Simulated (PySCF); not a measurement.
# Solver options tried on SiSe

Aim: find out which solver settings change the answer for SiSe.

Method: method and basis as typed in the scripts; program: PySCF 2.14.0.

4 further runs of the same task are left out: 4 that didn't finish.

## 1. The starting structure

SiSe: 2 atoms, charge 0, spin multiplicity 1.

Bond lengths: Si1–Se2 2.230 Å.

## 2. The base run

The input, input.py:

```python
from pyscf import gto, scf, mcscf

mol = gto.M(
    atom='Si 0 0 0; Se 0 0 2.23',
    basis='cc-pvdz',
    charge=0,
    spin=0,
    symmetry=True,
    verbose=4,
)
mf = scf.ROHF(mol)
mf.kernel()
mc = mcscf.CASCI(mf, 6, 8)
mc.kernel()
mc.analyze()
mf.dip_moment()
print('orbital energies (hartree):', mf.mo_energy[..., max(0, mol.nelec[1]-3):mol.nelec[0]+3].round(4))
```

Launch:

```
OMP_NUM_THREADS=1 python input.py
```

Its log is not repeated here.

It gives: E(SCF) = -2688.748266 Eh, 9 cycles, E(CAS) − E(SCF) = -0.03517 Eh, μ = 2.85 D (of the SCF density).

The bond length is a typed value, not an optimised one.

## 3. Point-group symmetry off

Run 1 changes point-group symmetry: on → off.

Edit input.py of step 2 so:

```diff
@@ -7,3 +7,2 @@
     spin=0,
-    symmetry=True,
     verbose=4,
```

Launch:

```
OMP_NUM_THREADS=1 python input.py
```

Log:

```text
PySCF version 2.14.0

[INPUT] verbose = 4
[INPUT] num. atoms = 2
[INPUT] num. electrons = 48
[INPUT] charge = 0
[INPUT] spin (= nelec alpha-beta = 2S) = 0
[INPUT] symmetry False subgroup None
[INPUT] Mole.unit = angstrom
[INPUT] Symbol           X                Y                Z      unit          X                Y                Z       unit  Magmom
[INPUT]  1 Si     0.000000000000   0.000000000000   0.000000000000 AA    0.000000000000   0.000000000000   0.000000000000 Bohr   0.0
[INPUT]  2 Se     0.000000000000   0.000000000000   2.230000000000 AA    0.000000000000   0.000000000000   4.214089257780 Bohr   0.0

nuclear repulsion = 112.954418115659
number of shells = 11
number of NR pGTOs = 118
number of NR cGTOs = 45
basis = cc-pvdz
ecp = {}

******** <class 'pyscf.scf.rohf.ROHF'> ********
method = ROHF
initial guess = minao
damping factor = 0
level_shift factor = 0
DIIS = <class 'pyscf.scf.diis.CDIIS'>
diis_start_cycle = 1
diis_space = 8
diis_damp = 0
SCF conv_tol = 1e-09
SCF conv_tol_grad = None
SCF max_cycles = 50
direct_scf = True
direct_scf_tol = 1e-13
num. doubly occ = 24  num. singly occ = 0
Set gradient conv threshold to 3.16228e-05
init E= -2687.69656545289
  HOMO = -0.266452149964266  LUMO = -0.0358854504346545  gap/eV = 6.27404
cycle= 1 E= -2688.66117609223  delta_E= -0.965  |g|= 0.406  |ddm|= 0.899
  HOMO = -0.29318543941248  LUMO = -0.0375843646910151  gap/eV = 6.95526
cycle= 2 E= -2688.66880542195  delta_E= -0.00763  |g|= 0.443  |ddm|= 0.741
  HOMO = -0.338320697481893  LUMO = -0.00244806009677095  gap/eV = 9.13956
cycle= 3 E= -2688.7475734256  delta_E= -0.0788  |g|= 0.028  |ddm|= 0.342
  HOMO = -0.343544572978737  LUMO = 0.00774995453072914  gap/eV = 9.55921
cycle= 4 E= -2688.74820370403  delta_E= -0.00063  |g|= 0.00832  |ddm|= 0.0492
  HOMO = -0.344282118989439  LUMO = 0.0065315410074585  gap/eV = 9.54613
cycle= 5 E= -2688.74825595693  delta_E= -5.23e-05  |g|= 0.00297  |ddm|= 0.0129
  HOMO = -0.34354598389381  LUMO = 0.00629602113196152  gap/eV = 9.51969
cycle= 6 E= -2688.7482635157  delta_E= -7.56e-06  |g|= 0.0014  |ddm|= 0.00467
  HOMO = -0.343584962752324  LUMO = 0.00615023544117151  gap/eV = 9.51678
cycle= 7 E= -2688.74826624184  delta_E= -2.73e-06  |g|= 0.000322  |ddm|= 0.00383
  HOMO = -0.343531039843747  LUMO = 0.0061697668906681  gap/eV = 9.51584
cycle= 8 E= -2688.74826642905  delta_E= -1.87e-07  |g|= 3.04e-05  |ddm|= 0.00125
  HOMO = -0.343532759644847  LUMO = 0.00617565786137936  gap/eV = 9.51605
cycle= 9 E= -2688.74826642957  delta_E= -5.22e-10  |g|= 6.24e-06  |ddm|= 4.24e-05
  HOMO = -0.343534139957742  LUMO = 0.00617570409374279  gap/eV = 9.51609
Extra cycle  E= -2688.74826642959  delta_E= -2.55e-11  |g|= 2.53e-06  |ddm|= 9.63e-06
converged SCF energy = -2688.74826642959

******** <class 'pyscf.mcscf.casci.CASCI'> ********
CAS (4e+4e, 6o), ncore = 20, nvir = 19
natorb = False
canonicalization = True
sorting_mo_energy = False
******** <class 'pyscf.fci.direct_spin1.FCISolver'> ********
max. cycles = 200
conv_tol = 1e-08
davidson only = False
linear dependence = 1e-12
level shift = 0.001
max iter space = 12
nroots = 1
pspace_size = 400
spin = None
Density matrix diagonal elements [1.98245907 1.98513667 1.94128741 1.94128741 0.07491472 0.07491472]
CASCI converged
CASCI E = -2688.78343572261  E(CI) = -11.3797722897084  S^2 = 0.0000000
Natural occ [1.99882216 1.96877358 1.94238803 1.94238803 0.0738141  0.0738141 ]
Natural orbital (expansion on meta-Lowdin AOs) in CAS space
               #1        #2        #3        #4        #5
0 Si 1s          0.00001  -0.00012  -0.00000   0.00000   0.00000
0 Si 2s          0.00593   0.01388   0.00000  -0.00000   0.00000
0 Si 3s          0.26109   0.83160   0.00000  -0.00000   0.00000
0 Si 4s         -0.05495   0.02557  -0.00000  -0.00000   0.00000
0 Si 2px         0.00000  -0.00000  -0.00082  -0.00021  -0.00092
0 Si 2py         0.00000   0.00000   0.00021  -0.00082   0.00040
0 Si 2pz        -0.00057  -0.00028  -0.00000  -0.00000   0.00000
0 Si 3px        -0.00000  -0.00000   0.45578   0.11994   0.79586
0 Si 3py         0.00000   0.00000  -0.11994   0.45578  -0.34263
0 Si 3pz         0.37520  -0.51732  -0.00000   0.00000  -0.00000
0 Si 4px        -0.00000  -0.00000   0.01517   0.00399   0.14515
0 Si 4py         0.00000  -0.00000  -0.00399   0.01517  -0.06249
0 Si 4pz        -0.04786   0.01575   0.00000   0.00000  -0.00000
0 Si 3dxy       -0.00000   0.00000  -0.00000  -0.00000  -0.00000
0 Si 3dyz       -0.00000   0.00000  -0.01901   0.07223   0.01591
0 Si 3dz^2       0.05959  -0.03077  -0.00000   0.00000   0.00000
0 Si 3dxz       -0.00000  -0.00000   0.07223   0.01901  -0.03696
0 Si 3dx2-y2    -0.00000  -0.00000  -0.00000  -0.00000  -0.00000
1 Se 1s          0.00037   0.00030   0.00000  -0.00000  -0.00000
1 Se 2s         -0.00156  -0.00131  -0.00000   0.00000   0.00000
1 Se 3s         -0.00126  -0.00014  -0.00000  -0.00000   0.00000
1 Se 4s         -0.36194  -0.16959  -0.00000  -0.00000   0.00000
1 Se 5s         -0.03893   0.00945  -0.00000  -0.00000   0.00000
1 Se 2px         0.00000  -0.00000   0.00085   0.00022  -0.00058
1 Se 2py        -0.00000   0.00000  -0.00022   0.00085   0.00025
1 Se 2pz        -0.00089   0.00038   0.00000  -0.00000   0.00000
1 Se 3px        -0.00000   0.00000  -0.00385  -0.00101   0.00188
1 Se 3py        -0.00000  -0.00000   0.00101  -0.00385  -0.00081
1 Se 3pz         0.00413  -0.00081  -0.00000  -0.00000   0.00000
1 Se 4px        -0.00000  -0.00000   0.84804   0.22317  -0.42808
1 Se 4py         0.00000   0.00000  -0.22317   0.84804   0.18429
1 Se 4pz        -0.80317   0.09919  -0.00000  -0.00000   0.00000
1 Se 5px        -0.00000   0.00000   0.01478   0.00389  -0.05944
1 Se 5py        -0.00000  -0.00000  -0.00389   0.01478   0.02559
1 Se 5pz         0.03204   0.00203  -0.00000   0.00000   0.00000
1 Se 3dxy       -0.00000  -0.00000  -0.00000  -0.00000  -0.00000
1 Se 3dyz        0.00000   0.00000  -0.00019   0.00070  -0.00056
1 Se 3dz^2      -0.00231  -0.00004   0.00000   0.00000  -0.00000
1 Se 3dxz        0.00000   0.00000   0.00070   0.00019   0.00131
1 Se 3dx2-y2     0.00000   0.00000   0.00000  -0.00000  -0.00000
1 Se 4dxy       -0.00000  -0.00000   0.00000  -0.00000  -0.00000
1 Se 4dyz        0.00000  -0.00000   0.01354  -0.05144   0.01374
1 Se 4dz^2       0.05919  -0.00896  -0.00000  -0.00000   0.00000
1 Se 4dxz        0.00000  -0.00000  -0.05144  -0.01354  -0.03191
1 Se 4dx2-y2     0.00000   0.00000   0.00000  -0.00000   0.00000
               #6
0 Si 1s         -0.00000
0 Si 2s          0.00000
0 Si 3s         -0.00000
0 Si 4s          0.00000
0 Si 2px        -0.00040
0 Si 2py        -0.00092
0 Si 2pz        -0.00000
0 Si 3px         0.34263
0 Si 3py         0.79586
0 Si 3pz        -0.00000
0 Si 4px         0.06249
0 Si 4py         0.14515
0 Si 4pz        -0.00000
0 Si 3dxy        0.00000
0 Si 3dyz       -0.03696
0 Si 3dz^2      -0.00000
0 Si 3dxz       -0.01591
0 Si 3dx2-y2     0.00000
1 Se 1s         -0.00000
1 Se 2s          0.00000
1 Se 3s          0.00000
1 Se 4s          0.00000
1 Se 5s          0.00000
1 Se 2px        -0.00025
1 Se 2py        -0.00058
1 Se 2pz         0.00000
1 Se 3px         0.00081
1 Se 3py         0.00188
1 Se 3pz         0.00000
1 Se 4px        -0.18429
1 Se 4py        -0.42808
1 Se 4pz        -0.00000
1 Se 5px        -0.02559
1 Se 5py        -0.05944
1 Se 5pz        -0.00000
1 Se 3dxy        0.00000
1 Se 3dyz        0.00131
1 Se 3dz^2      -0.00000
1 Se 3dxz        0.00056
1 Se 3dx2-y2     0.00000
1 Se 4dxy        0.00000
1 Se 4dyz       -0.03191
1 Se 4dz^2      -0.00000
1 Se 4dxz       -0.01374
1 Se 4dx2-y2     0.00000
<mo_coeff-mcscf|mo_coeff-hf>  1      1        1.00000000
<mo_coeff-mcscf|mo_coeff-hf>  2      2        1.00000000
<mo_coeff-mcscf|mo_coeff-hf>  3      3        1.00000000
<mo_coeff-mcscf|mo_coeff-hf>  4      5        0.98384815
<mo_coeff-mcscf|mo_coeff-hf>  5      4        0.98384815
<mo_coeff-mcscf|mo_coeff-hf>  6      6        1.00000000
<mo_coeff-mcscf|mo_coeff-hf>  7      7        0.99999993
<mo_coeff-mcscf|mo_coeff-hf>  8      8        0.99999993
<mo_coeff-mcscf|mo_coeff-hf>  9      9        0.97586333
<mo_coeff-mcscf|mo_coeff-hf>  10     10       0.97586333
<mo_coeff-mcscf|mo_coeff-hf>  11     11       0.99999966
<mo_coeff-mcscf|mo_coeff-hf>  12     13       0.92669951
<mo_coeff-mcscf|mo_coeff-hf>  13     12       0.92669951
<mo_coeff-mcscf|mo_coeff-hf>  14     14       0.99999966
<mo_coeff-mcscf|mo_coeff-hf>  15     15       0.99999993
<mo_coeff-mcscf|mo_coeff-hf>  16     16       0.68009586
<mo_coeff-mcscf|mo_coeff-hf>  16     17       0.73312319
<mo_coeff-mcscf|mo_coeff-hf>  17     16       0.73312319
<mo_coeff-mcscf|mo_coeff-hf>  17     17      -0.68009586
<mo_coeff-mcscf|mo_coeff-hf>  18     18       0.99946424
<mo_coeff-mcscf|mo_coeff-hf>  19     19       0.99946424
<mo_coeff-mcscf|mo_coeff-hf>  20     20       0.99999993
<mo_coeff-mcscf|mo_coeff-hf>  21     21       1.00000000
<mo_coeff-mcscf|mo_coeff-hf>  22     22       1.00000000
<mo_coeff-mcscf|mo_coeff-hf>  23     23       1.00000000
<mo_coeff-mcscf|mo_coeff-hf>  24     24       1.00000000
<mo_coeff-mcscf|mo_coeff-hf>  25     25       1.00000000
<mo_coeff-mcscf|mo_coeff-hf>  26     26       1.00000000
<mo_coeff-mcscf|mo_coeff-hf>  27     27       0.99954775
<mo_coeff-mcscf|mo_coeff-hf>  28     28       0.99423697
<mo_coeff-mcscf|mo_coeff-hf>  29     29       0.99307730
<mo_coeff-mcscf|mo_coeff-hf>  30     30       0.97369853
<mo_coeff-mcscf|mo_coeff-hf>  31     31       0.97369853
<mo_coeff-mcscf|mo_coeff-hf>  32     32       0.91642319
<mo_coeff-mcscf|mo_coeff-hf>  33     33       0.91642319
<mo_coeff-mcscf|mo_coeff-hf>  34     35       0.99764253
<mo_coeff-mcscf|mo_coeff-hf>  35     34       0.99764253
<mo_coeff-mcscf|mo_coeff-hf>  36     36       0.99690409
<mo_coeff-mcscf|mo_coeff-hf>  37     37       0.99815840
<mo_coeff-mcscf|mo_coeff-hf>  38     38       0.99815840
<mo_coeff-mcscf|mo_coeff-hf>  39     39       0.99807686
<mo_coeff-mcscf|mo_coeff-hf>  40     41       0.99675485
<mo_coeff-mcscf|mo_coeff-hf>  41     40       0.99675485
<mo_coeff-mcscf|mo_coeff-hf>  42     42       0.99860589
<mo_coeff-mcscf|mo_coeff-hf>  43     43       0.74046298
<mo_coeff-mcscf|mo_coeff-hf>  43     44       0.67120060
<mo_coeff-mcscf|mo_coeff-hf>  44     43      -0.67120060
<mo_coeff-mcscf|mo_coeff-hf>  44     44       0.74046298
<mo_coeff-mcscf|mo_coeff-hf>  45     45       0.99970145
** Largest CI components **
  [alpha occ-orbitals] [beta occ-orbitals]            CI coefficient
  [0 1 2 3]            [0 1 2 3]                       0.961296611729
 ** Mulliken pop on meta-lowdin orthogonal AOs  **
 ** Mulliken pop  **
pop of  0 Si 1s           2.00000
pop of  0 Si 2s           1.99996
pop of  0 Si 3s           1.78078
pop of  0 Si 4s           0.00763
pop of  0 Si 2px          2.00000
pop of  0 Si 2py          2.00000
pop of  0 Si 2pz          2.00000
pop of  0 Si 3px          0.48688
pop of  0 Si 3py          0.48688
pop of  0 Si 3pz          0.97818
pop of  0 Si 4px          0.00232
pop of  0 Si 4py          0.00232
pop of  0 Si 4pz          0.00642
pop of  0 Si 3dxy         0.00000
pop of  0 Si 3dyz         0.01097
pop of  0 Si 3dz^2        0.01251
pop of  0 Si 3dxz         0.01097
pop of  0 Si 3dx2-y2      0.00000
pop of  1 Se 1s           2.00000
pop of  1 Se 2s           1.99998
pop of  1 Se 3s           1.99983
pop of  1 Se 4s           1.82711
pop of  1 Se 5s           0.00353
pop of  1 Se 2px          2.00000
pop of  1 Se 2py          2.00000
pop of  1 Se 2pz          2.00000
pop of  1 Se 3px          1.99997
pop of  1 Se 3py          1.99997
pop of  1 Se 3pz          1.99996
pop of  1 Se 4px          1.50972
pop of  1 Se 4py          1.50972
pop of  1 Se 4pz          1.34022
pop of  1 Se 5px          0.00079
pop of  1 Se 5py          0.00079
pop of  1 Se 5pz          0.00276
pop of  1 Se 3dxy         1.99997
pop of  1 Se 3dyz         1.99995
pop of  1 Se 3dz^2        1.99991
pop of  1 Se 3dxz         1.99995
pop of  1 Se 3dx2-y2      1.99997
pop of  1 Se 4dxy         0.00003
pop of  1 Se 4dyz         0.00561
pop of  1 Se 4dz^2        0.00881
pop of  1 Se 4dxz         0.00561
pop of  1 Se 4dx2-y2      0.00003
 ** Mulliken atomic charges  **
charge of    0Si =      0.21419
charge of    1Se =     -0.21419
Mulliken spin population analysis on meta-Lowdin AOs:
 ** Mulliken pop on meta-lowdin orthogonal AOs  **
 ** Mulliken pop  **
pop of  0 Si 1s          -0.00000
pop of  0 Si 2s          -0.00000
pop of  0 Si 3s          -0.00000
pop of  0 Si 4s          -0.00000
pop of  0 Si 2px         -0.00000
pop of  0 Si 2py          0.00000
pop of  0 Si 2pz         -0.00000
pop of  0 Si 3px          0.00000
pop of  0 Si 3py         -0.00000
pop of  0 Si 3pz          0.00000
pop of  0 Si 4px          0.00000
pop of  0 Si 4py         -0.00000
pop of  0 Si 4pz          0.00000
pop of  0 Si 3dxy         0.00000
pop of  0 Si 3dyz         0.00000
pop of  0 Si 3dz^2       -0.00000
pop of  0 Si 3dxz        -0.00000
pop of  0 Si 3dx2-y2     -0.00000
pop of  1 Se 1s           0.00000
pop of  1 Se 2s          -0.00000
pop of  1 Se 3s           0.00000
pop of  1 Se 4s           0.00000
pop of  1 Se 5s           0.00000
pop of  1 Se 2px         -0.00000
pop of  1 Se 2py          0.00000
pop of  1 Se 2pz         -0.00000
pop of  1 Se 3px         -0.00000
pop of  1 Se 3py         -0.00000
pop of  1 Se 3pz          0.00000
pop of  1 Se 4px         -0.00000
pop of  1 Se 4py          0.00000
pop of  1 Se 4pz         -0.00000
pop of  1 Se 5px         -0.00000
pop of  1 Se 5py          0.00000
pop of  1 Se 5pz          0.00000
pop of  1 Se 3dxy        -0.00000
pop of  1 Se 3dyz         0.00000
pop of  1 Se 3dz^2        0.00000
pop of  1 Se 3dxz        -0.00000
pop of  1 Se 3dx2-y2      0.00000
pop of  1 Se 4dxy         0.00000
pop of  1 Se 4dyz        -0.00000
pop of  1 Se 4dz^2       -0.00000
pop of  1 Se 4dxz         0.00000
pop of  1 Se 4dx2-y2      0.00000
 ** Mulliken atomic charges  **
charge of    0Si =     14.00000
charge of    1Se =     34.00000
spop of 0 Si 1s        -0.00000
spop of 0 Si 2s        -0.00000
spop of 0 Si 3s        -0.00000
spop of 0 Si 4s        -0.00000
spop of 0 Si 2px       -0.00000
spop of 0 Si 2py        0.00000
spop of 0 Si 2pz       -0.00000
spop of 0 Si 3px        0.00000
spop of 0 Si 3py       -0.00000
spop of 0 Si 3pz        0.00000
spop of 0 Si 4px        0.00000
spop of 0 Si 4py       -0.00000
spop of 0 Si 4pz        0.00000
spop of 0 Si 3dxy       0.00000
spop of 0 Si 3dyz       0.00000
spop of 0 Si 3dz^2     -0.00000
spop of 0 Si 3dxz      -0.00000
spop of 0 Si 3dx2-y2   -0.00000
spop of 1 Se 1s         0.00000
spop of 1 Se 2s        -0.00000
spop of 1 Se 3s         0.00000
spop of 1 Se 4s         0.00000
spop of 1 Se 5s         0.00000
spop of 1 Se 2px       -0.00000
spop of 1 Se 2py        0.00000
spop of 1 Se 2pz       -0.00000
spop of 1 Se 3px       -0.00000
spop of 1 Se 3py       -0.00000
spop of 1 Se 3pz        0.00000
spop of 1 Se 4px       -0.00000
spop of 1 Se 4py        0.00000
spop of 1 Se 4pz       -0.00000
spop of 1 Se 5px       -0.00000
spop of 1 Se 5py        0.00000
spop of 1 Se 5pz        0.00000
spop of 1 Se 3dxy      -0.00000
spop of 1 Se 3dyz       0.00000
spop of 1 Se 3dz^2      0.00000
spop of 1 Se 3dxz      -0.00000
spop of 1 Se 3dx2-y2    0.00000
spop of 1 Se 4dxy       0.00000
spop of 1 Se 4dyz      -0.00000
spop of 1 Se 4dz^2     -0.00000
spop of 1 Se 4dxz       0.00000
spop of 1 Se 4dx2-y2    0.00000
Mulliken atomic spins:
spin of  0Si =     -0.00000
spin of  1Se =      0.00000
Dipole moment(X, Y, Z, Debye):  0.00000, -0.00000, -2.85144
orbital energies (hartree): [-0.372  -0.3435 -0.3435  0.0062  0.0062  0.141 ]
```

Run time: 1 s. Hardware: 1 thread of Arm Neoverse V2, shared host.

This run: E(SCF) = -2688.748266 Eh (no change), 9 cycles, E(CAS) − E(SCF) = -0.03517 Eh, μ = 2.85 D (of the SCF density).

Natural occupations of the active orbitals: 2.00, 1.97, 1.94, 1.94, 0.07, 0.07. All lie within 0.1 of a whole number.

(Continued in part 2 of 3.)
